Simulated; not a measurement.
# SnGe3O8: the band gap up the ladder of functionals

One table from this session's results is given with a row withheld; the runs are named, their logs left out.

Program: an electronic-structure code. PAW datasets, plane waves. Values at 0 K without nuclear motion; spin polarisation is off, and the phase may be a hypothetical one.

### The cell

The cell was relaxed beforehand with r2SCAN.

It is orthorhombic, Pmm2 (No. 25); a = 3.641 Å, b = 6.006 Å, c = 5.922 Å in the conventional setting, 10.79 Å³ an atom. Near Ge stand 6 O at 1.77–2.19 Å; near Sn stand 4 O at 1.92–2.02 Å; near O stand 2 Ge at 1.81 Å; near O stand 1 Ge at 1.76 Å and 1 Sn at 1.92 Å; near O stand 3 Ge at 1.93–2.13 Å.

The structure in full:

```cif
data_structure
_symmetry_space_group_name_H-M 'Pmm2'
_symmetry_Int_Tables_number 25
_cell_length_a 3.6406
_cell_length_b 6.0058
_cell_length_c 5.9223
_cell_angle_alpha 90.000
_cell_angle_beta 90.000
_cell_angle_gamma 90.000
_cell_volume 129.49
loop_
_atom_site_label
_atom_site_type_symbol
_atom_site_symmetry_multiplicity
_atom_site_Wyckoff_symbol
_atom_site_fract_x
_atom_site_fract_y
_atom_site_fract_z
_atom_site_occupancy
Ge1 Ge 2 h 0.50000 0.25260 0.55521 1
Sn1 Sn 1 a 0.00000 0.00000 0.96278 1
O1 O 1 c 0.50000 0.00000 0.38789 1
O2 O 2 g 0.00000 0.27768 0.12291 1
O3 O 2 g 0.00000 0.25911 0.66415 1
O4 O 1 c 0.50000 0.00000 0.81467 1
Ge2 Ge 1 b 0.00000 0.50000 0.92924 1
O5 O 1 d 0.50000 0.50000 0.39309 1
O6 O 1 d 0.50000 0.50000 0.82780 1
```

Set-up of the first run:

input.yaml reads:

```yaml
crystal:
  lattice:
    - [3.6406022287, 0.0, 0.0]
    - [0.0, 6.0057957792, 0.0]
    - [0.0, 0.0, 5.9223219518]
  atoms:
    - { symbol: Ge, position: [0.5, 0.2526041307, 0.5552092833] }
    - { symbol: Sn, position: [0.0, 0.0, -0.0372151843] }
    - { symbol: O, position: [0.5, 0.0, 0.3878879249] }
    - { symbol: O, position: [0.0, 0.2776772045, 0.1229084252] }
    - { symbol: O, position: [0.0, 0.2591096214, 0.6641450466] }
    - { symbol: O, position: [0.5, 0.0, 0.8146705973] }
    - { symbol: Ge, position: [0.5, 0.7473958693, 0.5552092833] }
    - { symbol: Ge, position: [0.0, 0.5, -0.0707586766] }
    - { symbol: O, position: [0.5, 0.5, 0.3930921351] }
    - { symbol: O, position: [0.0, 0.7223227955, 0.1229084252] }
    - { symbol: O, position: [0.0, 0.7408903786, 0.6641450466] }
    - { symbol: O, position: [0.5, 0.5, 0.8277976934] }
kpoints:
  mp_grid: { grid: [8, 4, 4] }
  band_path:
    path:
      - [[0.0, 0.0, 0.0], [0.5, 0.0, 0.0], [0.5, 0.5, 0.0], [0.0, 0.5, 0.0], [0.0, 0.0, 0.0], [0.0, 0.0, 0.5], [0.5, 0.0, 0.5], [0.5, 0.5, 0.5], [0.0, 0.5, 0.5], [0.0, 0.0, 0.5]]
      - [[0.5, 0.0, 0.0], [0.5, 0.0, 0.5]]
      - [[0.0, 0.5, 0.0], [0.0, 0.5, 0.5]]
      - [[0.5, 0.5, 0.0], [0.5, 0.5, 0.5]]
    npoints: 10
hamiltonian:
  xc: pbe
scf:
  occupations: { method: fermi_dirac, width: 0.02 }
  n_extra_bands: 7
output:
  forces: true
  stress: true
  eigenvalues: true
```

Among the steps run: PBE bands along the symmetry lines; r2SCAN at the same geometry; HSE06 at the same geometry; PBE+SOC; PBE0.

One table of the session follows, with a row left open; its other results are not shown here.

| level | gap (eV) |
| --- | --- |
| PBE | 1.87 |
| r2SCAN | ? |
| HSE06 | 3.56 |
| PBE+SOC | 1.87 |
| PBE0 | 4.28 |

Estimate the missing values for r2SCAN.

The run gave: gap (eV): 2.44. In the column «gap (eV)» it lies between PBE+SOC (1.87) and HSE06 (3.56).

Meshes: PBE 8×4×4, r2SCAN 8×4×4, HSE06 4×4×4, PBE+SOC 8×4×4, PBE0 4×4×4

The gap runs from 1.87 eV (PBE) to 4.28 eV (PBE0). PBE reaches 52 % of the HSE06 value, and r2SCAN 68 %. PBE0 lies 0.72 eV above HSE06, which differs from it by screening the long-range exchange.

Limits of these values: Warnings in the runs' records: stress scf threshold loose, stress exchange threshold loose.

Run times: 5 timed runs behind this (inputs of 12 atoms) took 9.1 s to 2.7 min of wall time each (median 41 s), on one NVIDIA H100 GPU, with 2 threads of AMD EPYC 7R13 (Zen 3). For example: PBE band structure, 9.1 s; r2SCAN single point, 21 s; PBE0 single point, 88 s; HSE06 single point, 2.7 min. The times give a sense of scale, and aren't a controlled comparison. The hosts were shared, so the times are rough. The program was a development build.
